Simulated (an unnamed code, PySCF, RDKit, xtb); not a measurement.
**CH3F2OSi: a search for the lowest isomer**

Only the formula CH3F2OSi is given (odd number of electrons). Aim: find the structure of lowest free energy at 400 K, then its properties.

Plan: many cheap relaxations first (GFN2-xTB), then density-functional screening, relaxation at B3LYP-D3(BJ)/def2-SVP, vibrations and a final energy. The numbers are computed, not measured.

5 further runs of the same task are left out: 5 set aside as unsound or not needed.

## Step 1: Candidates

A program enumerates the bonding patterns with one Lewis structure each (two rings at most, one unusual centre or charged pair), with their diastereomers. O–O, O–halogen and N–halogen bonds and N–N–N chains are not drawn. That gives 27 candidates.

c004 OC[Si](F)F; c030 [CH2][Si](O)(F)F; c049 F[C](F)O[SiH3]; c090 [O]C[SiH](F)F; c153 O[C](F)[SiH2]F; c205 [O][C@H](F)[SiH2]F; c212 [OH2+][Si-](F)[CH]F; c278 FCO[SiH]F; c281 F[CH][OH+][SiH-]F; c319 [CH2]O[SiH](F)F; c428 C[Si]([O])(F)F; c455 [O]C(F)(F)[SiH3]; c622 O[Si](F)CF; c625 [CH2][OH+][Si-](F)F; c685 OC(F)(F)[SiH2]; c739 O[C@H](F)[SiH]F; c767 CO[Si](F)F; c825 O[CH][SiH](F)F; c846 FC(F)O[SiH2]; c860 [O][SiH2]C(F)F; c866 O[SiH]C(F)F; c918 [O][Si@H](F)CF; c952 F[C](F)[OH+][SiH2-]; c979 O[Si@H](F)[CH]F; c982 O[SiH2][C](F)F; c984 [OH2+][SiH-][C](F)F; c990 F[CH]O[SiH2]F.

Candidates are built by distance geometry, with a force field where one applies, in up to four conformers (letters a to d). 10 starts with atoms placed at random are added, to find patterns that the rules miss.

## Step 2: First filter: tight binding

All 84 starts are relaxed the same way. One of them, c860b (enumerated, embedded by distance geometry and UFF), in full:

File start.xyz:

```xyz
8
c860b
C     -0.517148    -1.292701    -0.013763
F     -1.466426    -1.592969     0.988591
F      0.030308    -2.220569    -0.578435
O      0.377984     1.340224     1.589884
Si     0.867783    -0.198284     0.961460
H      2.010518     0.128361    -0.079523
H      1.556833    -1.107795     1.916787
H     -0.823792    -0.515706    -0.768475
```

On the command line:

```console
$ xtb start.xyz --gfn 2 --opt --uhf 1
```

What it wrote (excerpt; [...] marks lines left out):

```text
* xtb version 6.7.1
[...]
          :  # basis functions                  29          :
[...]
          :  # electrons                        31          :
[...]
          :  Hamiltonian                  GFN2-xTB          :
[...]
          :  net charge                          0          :
          :  unpaired electrons                  1          :
[...]
   *** convergence criteria satisfied after 18 iterations ***
[...]
   *** GEOMETRY OPTIMIZATION CONVERGED AFTER 16 ITERATIONS ***
[...]
   *** convergence criteria satisfied after 3 iterations ***
[...]
         ::                     SUMMARY                     ::
         :::::::::::::::::::::::::::::::::::::::::::::::::::::
         :: total energy             -18.905647552993 Eh    ::
         :: gradient norm              0.000490365154 Eh/a0 ::
         :: HOMO-LUMO gap              5.862378450105 eV    ::
         ::.................................................::
         :: SCC energy               -19.001045556443 Eh    ::
         :: -> isotropic ES            0.048679183458 Eh    ::
         :: -> anisotropic ES          0.010389490586 Eh    ::
         :: -> anisotropic XC         -0.023835417572 Eh    ::
         :: -> dispersion             -0.003961141687 Eh    ::
         :: repulsion energy           0.095398003450 Eh    ::
         :: add. restraining           0.000000000000 Eh    ::
         :: total charge               0.000000000000 e     ::
         :::::::::::::::::::::::::::::::::::::::::::::::::::::
[...]
        16        1.0004           -0.4172344             -11.3535 (HOMO)
        17                         -0.2017960              -5.4911 (LUMO)
[...]
          | TOTAL ENERGY              -18.905647552993 Eh   |
          | GRADIENT NORM               0.000490365154 Eh/α |
          | HOMO-LUMO GAP               5.862378450105 eV   |
           -------------------------------------------------
[...]
```

## Step 3: Distinct minima at GFN2-xTB

84 of the 84 relaxations converged; 32 ended on a minimum already found. 52 distinct structures remain, the lowest 22 here:

```csv
label,start,SMILES after,spin,energy (kcal/mol),note
c090b,drawn,[CH2]O[SiH](F)F,doublet,0.0,bonds changed
c319a,drawn,[CH2]O[SiH](F)F,doublet,1.0,
c767a,drawn,CO[Si](F)F,doublet,4.6,
c030b,drawn,[CH2][Si](O)(F)F,doublet,9.5,
c428a,drawn,[CH3][Si]([O])([F])[F] ‡,doublet,9.7,
c825a,drawn,O[CH][SiH](F)F,doublet,26.8,
c990d,drawn,F[CH]O[SiH2]F,doublet,28.9,
c278c,drawn,FCO[SiH]F,doublet,29.8,
c990b,drawn,F[CH]O[SiH2]F,doublet,30.3,
c990c,drawn,F[CH]O[SiH2]F,doublet,30.3,
c825b,drawn,O[CH][SiH](F)F,doublet,30.7,
c278d,drawn,FCO[SiH]F,doublet,31.0,
c278b,drawn,FCO[SiH]F,doublet,31.8,
c004a,drawn,OC[Si](F)F,doublet,37.3,
c625b,drawn and random,OC[Si](F)F,doublet,37.9,bonds changed
c090a,drawn,[O]C[SiH](F)F,doublet,38.3,
c004b,drawn,OC[Si](F)F,doublet,38.9,
c918a,drawn,[O][SiH]([F])[CH2][F] ‡,doublet,39.7,
c622d,drawn,O[Si](F)CF,doublet,40.4,
c622c,drawn,O[Si](F)CF,doublet,40.7,
c622b,drawn,O[Si](F)CF,doublet,40.7,
c979b,drawn,O[Si@H](F)[CH]F,doublet,41.0,
```

‡ marks the bonded skeleton alone, with all bonds drawn single: no Lewis structure was assigned that passes a check against the bond lengths.

GFN2-xTB has no spin polarisation, so it can't rank spin states and is rough for open shells.

## Step 4: Second filter: single points

A choice of the minima (the low ones first, few conformers of a pattern, up to a cap) and the lowest that fell apart get a single point at r2SCAN-D4/def2-SVP on the tight-binding geometry, and one at HF/STO-3G for comparison. The first, c090b:

File input.yaml:

```yaml
crystal:
  periodic: [false, false, false]
  atoms:
    - symbol: C
      position_ang: [1.753518, -0.586845, 0.933795]
    - symbol: F
      position_ang: [-1.392609, 0.439527, -0.061496]
    - symbol: F
      position_ang: [-1.862948, -1.809120, 0.974172]
    - symbol: O
      position_ang: [0.509274, -1.072864, 0.953799]
    - symbol: Si
      position_ang: [-0.819956, -1.045054, 0.058019]
    - symbol: H
      position_ang: [2.007546, 0.213720, 0.267134]
    - symbol: H
      position_ang: [2.399876, -0.909562, 1.724857]
    - symbol: H
      position_ang: [-0.740857, -1.608307, -1.261587]
basis:
  gaussian:
    orbitals: def2-SVP
magnetization:
  spin_polarized: true
  initial_magnetization: 1
hamiltonian:
  xc: {name: r2SCAN}
  dispersion: d4
scf:
  lower_state_search: "off"
output:
  orbitals: {seedname: orbitals}
```

On the command line:

```console
$ dft run input.yaml --threads 2 --pin off --max-ram 4350MiB --events-out events.jsonl --progress --plain --runs-dir runs
```

What it wrote (excerpt; [...] marks lines left out):

```text
Warning: RAYON_NUM_THREADS=2 ignored (pool sized by the plan → 2); use --threads N
Functional definition: r2SCAN
  name "r2SCAN"
[...]
967 factors; their error is unknown
[...]
mean field -16432.86529648 eV, -603.8966610494 hartree, gradient 9.9e-6 eV, S^2 0.755302; 0 other end points of the search recorded, 0 dependent functions left out
reference -16432.86530611 eV, -603.8966614033 hartree; 25, 24 occupied and 64, 65 virtual orbitals, 967 factors
Total energy: -16432.90003689 eV, -603.8979377359 hartree
Checks for a lower state left out: stability, starts, cluster_reference, orbital_swaps, neighbouring_geometries, increment
```

Wall time 2.5 s (2 threads of Arm Neoverse V2, shared host).

Relative energies in kcal/mol, each column from its lowest structure that stays in one piece:

| label | SMILES | spin | GFN2-xTB | HF/STO-3G | r2SCAN-D4/def2-SVP |
| --- | --- | --- | --- | --- | --- |
| c030b | [CH2][Si](O)(F)F | doublet | 9.5 | 0.0 | 0.0 |
| c767a | CO[Si](F)F | doublet | 4.6 | 8.8 | 20.4 |
| c319a | [CH2]O[SiH](F)F | doublet | 1.0 | 9.6 | 21.0 |
| c090b | [CH2]O[SiH](F)F | doublet | 0.0 | 9.8 | 21.9 |
| c428a | [CH3][Si]([O])([F])[F] ‡ | doublet | 9.7 | 15.0 | 32.3 |
| c240 | [CH][O].[F][SiH2][F] ‡ | doublet | 47.7 | 68.4 | 63.5 |

‡ marks the bonded skeleton alone, with all bonds drawn single: no Lewis structure was assigned that passes a check against the bond lengths.

## Step 5: Refinement at B3LYP-D3(BJ)/def2-SVP

3 candidates are relaxed at B3LYP-D3(BJ)/def2-SVP (chosen among the lowest in one piece). The first, c030b:

File input.yaml:

```yaml
basis:
  gaussian: {orbitals: def2-SVP}
crystal:
  periodic: [false, false, false]
  atoms:
    - {symbol: C, position_ang: [-1.962679, -2.139842, -0.261981]}
    - {symbol: F, position_ang: [0.865026, -1.864635, -0.691205]}
    - {symbol: F, position_ang: [-0.480214, 0.024204, -1.488903]}
    - {symbol: O, position_ang: [-0.712261, -2.252720, -2.769511]}
    - {symbol: Si, position_ang: [-0.578014, -1.569594, -1.324196]}
    - {symbol: H, position_ang: [-2.804947, -2.669597, -0.662087]}
    - {symbol: H, position_ang: [-1.977580, -1.962841, 0.796788]}
    - {symbol: H, position_ang: [-0.115372, -2.052824, -3.487191]}
total_charge: 0
magnetization: {spin_polarized: true, initial_magnetization: 1}
hamiltonian: {xc: {name: B3LYP}, dispersion: d3bj}
relax: {f_tol: 0.003}
```

On the command line:

```console
$ dft run input.yaml --threads 2 --pin off --max-ram 4350MiB --events-out events.jsonl --progress --plain --runs-dir runs
```

What it wrote (excerpt; [...] marks lines left out):

```text
Warning: RAYON_NUM_THREADS=2 ignored (pool sized by the plan → 2); use --threads N
[...]
Functional definition: B3LYP
  name "B3LYP"
[...]
907 factors; integrals over basis functions are off by at most 4.6e-4 eV
[...]
mean field -16438.74833365 eV, -604.1128586779 hartree, gradient 4.8e-5 eV, S^2 0.752941; 0 other end points of the search recorded, 0 dependent functions left out
[...]
Atom 3 at    -0.748200    -2.233604    -2.816220 Å, force     0.000714     0.000063     0.000001 eV/Å
Atom 4 at    -0.572352    -1.571658    -1.326901 Å, force     0.000178    -0.000177    -0.001199 eV/Å
Atom 5 at    -2.730863    -2.787762    -0.635885 Å, force     0.000654     0.000614     0.000689 eV/Å
Atom 6 at    -2.037322    -1.816463     0.783751 Å, force     0.000159     0.000003    -0.000429 eV/Å
Atom 7 at    -0.093963    -2.030557    -3.495339 Å, force    -0.000234     0.000075     0.000599 eV/Å
Dipole moment:    -0.162983    -0.151440    -0.112027 e Å
```

It took 46 s on 2 threads of Arm Neoverse V2, shared host.

Energy change by step (eV): 0.0000, -0.0562, -0.0726, -0.0737, -0.0748, -0.0749, -0.0750, -0.0751, -0.0751, -0.0751, -0.0752, -0.0752, -0.0752, -0.0752, -0.0752.

After the run. Bond lengths: C1–Si5 1.823 Å, F2–Si5 1.619 Å, F3–Si5 1.619 Å, O4–Si5 1.639 Å, C1–H6 1.094 Å, C1–H7 1.095 Å, O4–H8 0.965 Å. Angles: C1–Si5–F2 111.7°, C1–Si5–F3 111.8°, C1–Si5–O4 109.1°, F2–Si5–F3 103.4°, F2–Si5–O4 110.4°, F3–Si5–O4 110.3°, Si5–C1–H6 121.7°, Si5–C1–H7 122.5°, Si5–O4–H8 118.8°, H6–C1–H7 115.8°.

## Step 6: The relaxed candidates

```csv
label,spin,r2SCAN-D4/def2-SVP (kcal/mol),"B3LYP-D3(BJ)/def2-SVP, relaxed (kcal/mol)",time
c030b,doublet,0.0,0.0,46 s
c319a,doublet,21.0,17.1,59 s
c767a,doublet,20.4,17.5,30 s
```

c030b: Bond lengths: C1–Si5 1.823 Å, F2–Si5 1.619 Å, F3–Si5 1.619 Å, O4–Si5 1.639 Å, C1–H6 1.094 Å, C1–H7 1.095 Å, O4–H8 0.965 Å. Angles: C1–Si5–F2 111.7°, C1–Si5–F3 111.8°, C1–Si5–O4 109.1°, F2–Si5–F3 103.4°, F2–Si5–O4 110.4°, F3–Si5–O4 110.3°, Si5–C1–H6 121.7°, Si5–C1–H7 122.5°, Si5–O4–H8 118.8°, H6–C1–H7 115.8°.

c319a: Bond lengths: C1–O4 1.364 Å, F2–Si5 1.610 Å, F3–Si5 1.612 Å, O4–Si5 1.645 Å, C1–H6 1.091 Å, C1–H7 1.094 Å, Si5–H8 1.463 Å. Angles: C1–O4–Si5 129.0°, F2–Si5–F3 106.1°, F2–Si5–O4 110.7°, F3–Si5–O4 109.2°, O4–C1–H6 115.0°, O4–C1–H7 118.4°, F2–Si5–H8 110.4°, F3–Si5–H8 111.6°, O4–Si5–H8 108.9°, H6–C1–H7 122.3°.

c767a: Bond lengths: C1–O4 1.424 Å, F2–Si5 1.625 Å, F3–Si5 1.625 Å, O4–Si5 1.639 Å, C1–H6 1.099 Å, C1–H7 1.103 Å, C1–H8 1.103 Å. Angles: C1–O4–Si5 126.5°, F2–Si5–F3 105.0°, F2–Si5–O4 110.0°, F3–Si5–O4 110.1°, O4–C1–H6 108.2°, O4–C1–H7 111.1°, O4–C1–H8 111.1°, H6–C1–H7 108.8°, H6–C1–H8 108.8°, H7–C1–H8 108.9°.

## Step 7: Harmonic analysis of the finalists

The lowest few in one piece go on as finalists. Harmonic vibrations at B3LYP-D3(BJ)/def2-SVP test each finalist and give the zero-point energy and the thermal terms. The first, c030b:

File input.yaml:

```yaml
crystal:
  periodic: [false, false, false]
  atoms:
    - {symbol: C, position_ang: [-1.944862, -2.124139, -0.262572]}
    - {symbol: F, position_ang: [0.867947, -1.966198, -0.701559]}
    - {symbol: F, position_ang: [-0.506426, 0.042532, -1.433562]}
    - {symbol: O, position_ang: [-0.748200, -2.233604, -2.816220]}
    - {symbol: Si, position_ang: [-0.572352, -1.571658, -1.326901]}
    - {symbol: H, position_ang: [-2.730863, -2.787762, -0.635885]}
    - {symbol: H, position_ang: [-2.037322, -1.816463, 0.783751]}
    - {symbol: H, position_ang: [-0.093963, -2.030557, -3.495339]}
basis:
  gaussian:
    orbitals: def2-SVP
total_charge: 0
magnetization:
  spin_polarized: true
  initial_magnetization: 1
hamiltonian:
  xc: {name: B3LYP}
  dispersion: d3bj
scf:
  lower_state_search: "off"
phonons: {}
```

On the command line:

```console
$ dft run input.yaml --threads 2 --pin off --max-ram 4350MiB --events-out events.jsonl --progress --plain --runs-dir runs
```

What it wrote (excerpt; [...] marks lines left out):

```text
Warning: RAYON_NUM_THREADS=2 ignored (pool sized by the plan → 2); use --threads N
Functional definition: B3LYP
  name "B3LYP"
[...]
909 factors; integrals over basis functions are off by at most 4.8e-4 eV
[...]
mean field -16438.82390829 eV, -604.1156359947 hartree, gradient 2.8e-6 eV, S^2 0.753052; 0 other end points of the search recorded, 0 dependent functions left out
[...]
Atom 6 at    -2.037322    -1.816463     0.783751 Å, force     0.000149     0.000025    -0.000420 eV/Å
Atom 7 at    -0.093963    -2.030557    -3.495339 Å, force    -0.000233     0.000117     0.000606 eV/Å
Dipole moment:    -0.162982    -0.151441    -0.112028 e Å
Vibrations: 48.37 183.81 224.50 257.57 324.93 347.31 359.68 582.69 717.92 732.20 780.49 926.65 936.72 991.45 1369.49 3144.66 3250.58 3880.55 cm⁻¹, zero-point energy 1.181544 eV
Checks for a lower state left out: stability, starts, cluster_reference, orbital_swaps, neighbouring_geometries, increment
```

It took 82 s on 2 threads of Arm Neoverse V2, shared host.

## Step 8: c767a is a saddle point: moving off it

The lowest mode of c767a is imaginary, 34i cm⁻¹. The structure is pushed 0.25 Å along it and relaxed again.

File input.yaml:

```yaml
crystal:
  periodic: [false, false, false]
  atoms:
    - {symbol: C, position_ang: [-1.628397, -1.021264, -1.523324]}
    - {symbol: F, position_ang: [0.880742, -2.969863, -1.392894]}
    - {symbol: F, position_ang: [1.497186, -0.873333, -0.034376]}
    - {symbol: O, position_ang: [-1.083005, -1.562063, -0.297590]}
    - {symbol: Si, position_ang: [0.438517, -2.101840, -0.087656]}
    - {symbol: H, position_ang: [-2.730497, -0.972079, -1.428457]}
    - {symbol: H, position_ang: [-1.391390, -1.684324, -2.376388]}
    - {symbol: H, position_ang: [-1.242179, -0.005952, -1.706540]}
basis:
  gaussian: {orbitals: def2-SVP}
magnetization: {spin_polarized: true, initial_magnetization: 1}
hamiltonian: {xc: {name: B3LYP}, dispersion: d3bj}
relax: {f_tol: 0.003}
```

On the command line:

```console
$ dft run input.yaml --threads 2 --pin off --max-ram 4350MiB --events-out events.jsonl --progress --plain --runs-dir runs
```

What it wrote (excerpt; [...] marks lines left out):

```text
Warning: RAYON_NUM_THREADS=2 ignored (pool sized by the plan → 2); use --threads N
[...]
Functional definition: B3LYP
  name "B3LYP"
[...]
913 factors; integrals over basis functions are off by at most 4.7e-4 eV
[...]
mean field -16438.05248624 eV, -604.0872867573 hartree, gradient 8.0e-5 eV, S^2 0.750990; 0 other end points of the search recorded, 0 dependent functions left out
[...]
Atom 3 at    -0.625537    -0.875879    -0.650287 Å, force    -0.000297    -0.001154    -0.000632 eV/Å
Atom 4 at     0.362992    -2.081628    -0.121329 Å, force    -0.000371     0.000665     0.000679 eV/Å
Atom 5 at    -2.593733    -1.359718    -1.144385 Å, force     0.000464    -0.000292    -0.000193 eV/Å
Atom 6 at    -1.389971    -1.624290    -2.449043 Å, force    -0.000323    -0.000304     0.000514 eV/Å
Atom 7 at    -1.871202     0.038044    -1.990177 Å, force    -0.000702     0.000547    -0.000373 eV/Å
Dipole moment:    -0.508680    -0.049400    -0.110433 e Å
```

It took 86 s on 2 threads of Arm Neoverse V2, shared host.

The energy changes by -0.85 kcal/mol.

## Step 9: Zero-point energy and free-energy terms

At 400 K and 1 atm, ideal gas, rigid rotor and harmonic oscillator:

| label | SMILES | spin | point group | lowest mode (cm⁻¹) | zero-point (kcal/mol) | G − E (kcal/mol) |
| --- | --- | --- | --- | --- | --- | --- |
| c030b | [CH2][Si](O)(F)F | doublet | Cs | 48 | 27.2 | -1.5 |
| c767a | CO[Si](F)F | doublet | C1 | 60 | 30.0 | 0.6 |
| c319a | [CH2]O[SiH](F)F | doublet | C1 | 63 | 27.1 | -1.9 |

Chiral structures get −RT ln 2 for their mirror image.

## Step 10: The final energy

Each finalist gets a single point at CCSD(T)/def2-SVP + MP2/def2-TZVPP - MP2/def2-SVP.

c030b, CCSD(T)/def2-SVP:

File input.yaml:

```yaml
crystal:
  periodic: [false, false, false]
  atoms:
    - symbol: C
      position_ang: [-1.944862, -2.124139, -0.262572]
    - symbol: F
      position_ang: [0.867947, -1.966198, -0.701559]
    - symbol: F
      position_ang: [-0.506426, 0.042532, -1.433562]
    - symbol: O
      position_ang: [-0.748200, -2.233604, -2.816220]
    - symbol: Si
      position_ang: [-0.572352, -1.571658, -1.326901]
    - symbol: H
      position_ang: [-2.730863, -2.787762, -0.635885]
    - symbol: H
      position_ang: [-2.037322, -1.816463, 0.783751]
    - symbol: H
      position_ang: [-0.093963, -2.030557, -3.495339]
basis:
  gaussian: {orbitals: def2-SVP}
magnetization: {spin_polarized: true, initial_magnetization: 1}
correlation: {method: ccsd_t, frozen_orbitals: {O: 1, C: 1, F: 1, H: 0, Si: 5}}
scf: {omitted_lower_state_checks: [cluster_reference]}
```

On the command line:

```console
$ dft run input.yaml --threads 2 --pin off --max-ram 4350MiB --events-out events.jsonl --progress --plain --runs-dir runs
```

What it wrote (excerpt; [...] marks lines left out):

```text
Warning: RAYON_NUM_THREADS=2 ignored (pool sized by the plan → 2); use --threads N
Functional definition: HF
  name "HF"
[...]
851 factors; integrals over basis functions are off by at most 1.2e-3 eV
[...]
mean field -16383.90439817 eV, -602.0973812235 hartree, gradient 1.6e-6 eV, S^2 0.759333; 0 other end points of the search recorded, 0 dependent functions left out
9 core orbitals not correlated: weight in the atoms' cores, before any rotation towards them, 1.000 or more for the frozen orbitals, at most 0.000 for the correlated occupied ones
reference -16383.90439817 eV, -602.0973812235 hartree; 16, 15 occupied and 64, 65 virtual orbitals, 851 factors
second order -20.59228020 eV of doubles, -0.00000000 eV of singles
cycle   1  -20.83595633 eV  change   -2.4e-1 eV  update   9.5e-2
[...]
cycle   9  -21.36641678 eV  change   -2.5e-5 eV  update   2.7e-5
perturbative correction -0.38269777 eV, -0.0140638837 hartree
Total energy: -16405.65351272 eV, -602.8966464413 hartree
Checks for a lower state left out: cluster_reference
```

Wall time 20 s (2 threads of Arm Neoverse V2, shared host); peak memory 0.67 GiB.

## Step 11: c030b at MP2/def2-TZVPP

File input.yaml:

```yaml
basis:
  gaussian:
    orbitals: def2-TZVPP
crystal:
  periodic: [false, false, false]
  atoms:
    - {symbol: C, position_ang: [-1.944862, -2.124139, -0.262572]}
    - {symbol: F, position_ang: [0.867947, -1.966198, -0.701559]}
    - {symbol: F, position_ang: [-0.506426, 0.042532, -1.433562]}
    - {symbol: O, position_ang: [-0.748200, -2.233604, -2.816220]}
    - {symbol: Si, position_ang: [-0.572352, -1.571658, -1.326901]}
    - {symbol: H, position_ang: [-2.730863, -2.787762, -0.635885]}
    - {symbol: H, position_ang: [-2.037322, -1.816463, 0.783751]}
    - {symbol: H, position_ang: [-0.093963, -2.030557, -3.495339]}
magnetization:
  spin_polarized: true
  initial_magnetization: 1
correlation:
  method: mp2
  frozen_orbitals: {O: 1, C: 1, F: 1, H: 0, Si: 5}
```

On the command line:

```console
$ dft run input.yaml --threads 2 --pin off --max-ram 4350MiB --events-out events.jsonl --progress --plain --runs-dir runs
```

What it wrote (excerpt; [...] marks lines left out):

```text
Warning: RAYON_NUM_THREADS=2 ignored (pool sized by the plan → 2); use --threads N
Functional definition: HF
  name "HF"
[...]
1283 factors; integrals over basis functions are off by at most 1.0e-3 eV
[...]
mean field -16398.01559330 eV, -602.6159580797 hartree, gradient 1.8e-6 eV, S^2 0.760437; 0 other end points of the search recorded, 0 dependent functions left out
9 core orbitals not correlated: weight in the atoms' cores, before any rotation towards them, 1.000 or more for the frozen orbitals, at most 0.000 for the correlated occupied ones
reference -16398.01559330 eV, -602.6159580797 hartree; 16, 15 occupied and 183, 184 virtual orbitals, 1283 factors
second order -26.97125976 eV of doubles, -0.00000000 eV of singles
Total energy: -16424.98685306 eV, -603.6071335940 hartree
```

It took 6 s on 2 threads of Arm Neoverse V2, shared host.

(Part 1 of 2 ends here.)
